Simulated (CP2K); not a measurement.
# MNDO run of C2H5AlSSi (SMILES C#[C][AlH][S][SiH3])

What is the energy difference between two shapes of C2H5AlSSi at MNDO? 

The calculation is run with CP2K 2026.2.

3 further runs of the same task are left out: 3 set aside as unsound or not needed.

### 1 The system as given

C2H5AlSSi: 10 atoms, total charge 0, spin state singlet. As SMILES, `C#[C][AlH][S][SiH3]`. The shape comes from GFN2-xTB, which is rough for such elements, and wasn't checked as a minimum. This is one conformer, not always the lowest.

Bond lengths: C1–C2 1.212 Å, C2–Al3 1.941 Å, Al3–S4 2.191 Å, S4–Si5 2.159 Å, C1–H6 1.056 Å, Al3–H7 1.536 Å, Si5–H8 1.460 Å, Si5–H9 1.460 Å, Si5–H10 1.453 Å. Some angles: C1–C2–Al3 178.2°, C2–Al3–S4 122.3°, Al3–S4–Si5 103.3°, C2–C1–H6 179.1°, C2–Al3–H7 121.4°, S4–Al3–H7 116.2°, S4–Si5–H8 109.5°, S4–Si5–H9 109.6°, S4–Si5–H10 102.3°, H8–Si5–H9 109.9°.

### 2 The energy at MNDO

qs.inp

```
&FORCE_EVAL
    METHOD Quickstep
    &DFT
        &QS
            METHOD MNDO
            EPS_DEFAULT 1.0E-10
            &SE
                &COULOMB
                    CUTOFF [angstrom] 50
                    RC_RANGE [angstrom] 0
                &END COULOMB
                &EXCHANGE
                    CUTOFF [angstrom] 50
                    RC_RANGE [angstrom] 0
                &END EXCHANGE
            &END SE
        &END QS
        &POISSON
            PERIODIC NONE
            POISSON_SOLVER ANALYTIC
        &END POISSON
        &SCF
            SCF_GUESS ATOMIC
            EPS_SCF 1.0E-06
            MAX_SCF 100
            ADDED_MOS 4
            &DIAGONALIZATION
                ALGORITHM STANDARD
            &END DIAGONALIZATION
            &MIXING
                METHOD DIRECT_P_MIXING
                ALPHA 0.4
            &END MIXING
        &END SCF
        &PRINT
            &MOMENTS
                PERIODIC F
                REFERENCE COM
                MAX_MOMENT 1
            &END MOMENTS
            &MO ON
                ENERGIES T
                OCCUPATION_NUMBERS T
                NDIGITS 6
                &EACH
                    QS_SCF 0
                &END EACH
                ADD_LAST NUMERIC
            &END MO
            &HIRSHFELD OFF
            &END HIRSHFELD
        &END PRINT
    &END DFT
    &SUBSYS
        &CELL
            ABC 10.5 15.3 12.6
            PERIODIC NONE
        &END CELL
        &COORD
            C      0.146870    -3.248930     0.228330
            C      0.072140    -2.131470     0.692160
            Al    -0.003240    -0.323300     1.395020
            S      1.198980     1.308280     0.563510
            Si    -0.006430     2.028550    -1.077040
            H      0.202760    -4.227320    -0.163930
            H     -0.911180     0.038080     2.579700
            H     -0.216970     0.949040    -2.036950
            H     -1.292530     2.500460    -0.570780
            H      0.809610     3.106600    -1.610020
        &END COORD
        &TOPOLOGY
            &CENTER_COORDINATES
            &END CENTER_COORDINATES
        &END TOPOLOGY
    &END SUBSYS
&END FORCE_EVAL
&GLOBAL
    PROJECT qs
    RUN_TYPE ENERGY
    PRINT_LEVEL MEDIUM
&END GLOBAL
```

Run with:

```bash
$ OMP_NUM_THREADS=1 cp2k.psmp qs.inp > qs.out
```

The log of the run:

```text
CP2K| version string:                                       CP2K version 2026.2
[...]
 GLOBAL| Method name                                                        CP2K
[...]
 GLOBAL| Run type                                                         ENERGY
[...]
                             - Atoms:                                         10
[...]
                             - Spherical basis functions:                     25
[...]
 Number of electrons:                                                         26
[...]
     1 P_Mix/Diag. 0.40E+00    0.0     0.97552352       -19.5058267100 -1.95E+01
[...]
    18 DIIS/Diag.  0.27E-06    0.0     0.00000056       -25.3021224302 -2.72E-11
  *** SCF run converged in    18 steps ***
  Core-core repulsion energy [eV]:                           1306.53747782605433
  Core Hamiltonian energy [eV]:                             -1061.83355379821228
  Two-electron integral energy [eV]:                        -1866.41937972529036
  Electronic energy [eV]:                                   -1995.04324366085734
  Total energy [eV]:                                         -688.50576583480324
  Atomic reference energy [eV]:                               691.01286382539456
  Heat of formation [kcal/mol]:                                57.81505771196625
[...]
 SE_DIPOLE| Moment [Debye]          2.24422933       0.63373570       1.52027803
 SE_DIPOLE| Derivative [a.u.]       0.00000000       0.00000000       0.00000000
 ENERGY| Total FORCE_EVAL ( QS ) energy [hartree]            -25.302122430238512
[...]
```

It took 0.4 s on 1 thread of Arm Neoverse N1, shared host; peak memory 0.14 GiB.

### 3 The distorted shape at the same level

qs.inp

```
&GLOBAL
  PROJECT_NAME qs
  RUN_TYPE ENERGY
  PRINT_LEVEL MEDIUM
&END GLOBAL
&FORCE_EVAL
  METHOD QUICKSTEP
  &DFT
    &QS
      METHOD MNDO
      EPS_DEFAULT 1.0E-10
      &SE
        &COULOMB
          CUTOFF [angstrom] 50
          RC_RANGE [angstrom] 0
        &END COULOMB
        &EXCHANGE
          CUTOFF [angstrom] 50
          RC_RANGE [angstrom] 0
        &END EXCHANGE
      &END SE
    &END QS
    &POISSON
      PERIODIC NONE
      POISSON_SOLVER ANALYTIC
    &END POISSON
    &SCF
      SCF_GUESS ATOMIC
      EPS_SCF 1.0E-06
      MAX_SCF 100
      ADDED_MOS 4
      &DIAGONALIZATION
        ALGORITHM STANDARD
      &END DIAGONALIZATION
      &MIXING
        METHOD DIRECT_P_MIXING
        ALPHA 0.4
      &END MIXING
    &END SCF
    &PRINT
      &MOMENTS
        PERIODIC F
        REFERENCE COM
        MAX_MOMENT 1
      &END MOMENTS
      &MO ON
        ENERGIES T
        OCCUPATION_NUMBERS T
        NDIGITS 6
        &EACH
          QS_SCF 0
        &END EACH
        ADD_LAST NUMERIC
      &END MO
      &HIRSHFELD OFF
      &END HIRSHFELD
    &END PRINT
  &END DFT
  &SUBSYS
    &CELL
      ABC 10.4 15.4 12.6
      PERIODIC NONE
    &END CELL
    &COORD
      C      0.059154    -3.324960     0.142241
      C      0.030986    -2.075354     0.671649
      Al     0.052734    -0.194792     1.417413
      S      1.114676     1.389133     0.587110
      Si    -0.054059     1.976383    -0.979726
      H      0.277762    -4.211146    -0.131880
      H     -1.017792    -0.136841     2.534194
      H     -0.363461     0.896987    -2.088296
      H     -1.260240     2.518388    -0.566158
      H      0.850375     3.190829    -1.754350
    &END COORD
    &TOPOLOGY
      &CENTER_COORDINATES
      &END CENTER_COORDINATES
    &END TOPOLOGY
  &END SUBSYS
&END FORCE_EVAL
```

Run with:

```bash
$ OMP_NUM_THREADS=1 cp2k.psmp -i qs.inp -o qs.out
```

The log of the run:

```text
CP2K| version string:                                       CP2K version 2026.2
[...]
 GLOBAL| Method name                                                        CP2K
[...]
 GLOBAL| Run type                                                         ENERGY
[...]
                             - Atoms:                                         10
[...]
                             - Spherical basis functions:                     25
[...]
 Number of electrons:                                                         26
[...]
     1 P_Mix/Diag. 0.40E+00    0.0     0.97264953       -19.6083645451 -1.96E+01
[...]
    20 DIIS/Diag.  0.36E-06    0.0     0.00000067       -25.2106533311 -1.43E-12
  *** SCF run converged in    20 steps ***
  Core-core repulsion energy [eV]:                           1298.24894805121949
  Core Hamiltonian energy [eV]:                             -1058.72290312556856
  Two-electron integral energy [eV]:                        -1851.08561998328332
  Electronic energy [eV]:                                   -1984.26571311721023
  Total energy [eV]:                                         -686.01676506599074
  Atomic reference energy [eV]:                               691.01286382539456
  Heat of formation [kcal/mol]:                               115.21278354241061
[...]
 SE_DIPOLE| Moment [Debye]          1.34200673       0.17351666       0.14107978
 SE_DIPOLE| Derivative [a.u.]       0.00000000       0.00000000       0.00000000
 ENERGY| Total FORCE_EVAL ( QS ) energy [hartree]            -25.210653331058069
[...]
```

Run time: 0.42 s. Hardware: 1 thread of Arm Neoverse N1, shared host; peak memory 0.14 GiB.

### 4 What came out

At MNDO:

| quantity | value |
| --- | --- |
| first shape: total energy | -25.30212 Eh |
| first shape: dipole moment | 2.78 D |
| first shape: HOMO energy | -9.48 eV |
| first shape: LUMO energy | -0.55 eV |
| first shape: HOMO–LUMO gap | 8.93 eV |
| first shape: heat of formation | 57.8 kcal/mol |
| distorted shape: total energy | -25.21065 Eh |
| distorted shape: dipole moment | 1.36 D |
| distorted shape: HOMO energy | -9.48 eV |
| distorted shape: LUMO energy | -0.81 eV |
| distorted shape: HOMO–LUMO gap | 8.67 eV |
| distorted shape: heat of formation | 115.2 kcal/mol |
| energy change with the atoms displaced | 2.489 eV |

In words: With the atoms displaced the energy rises by 2.49 eV (57 kcal/mol). The first shape isn't relaxed at this level, so the change isn't measured from a minimum.
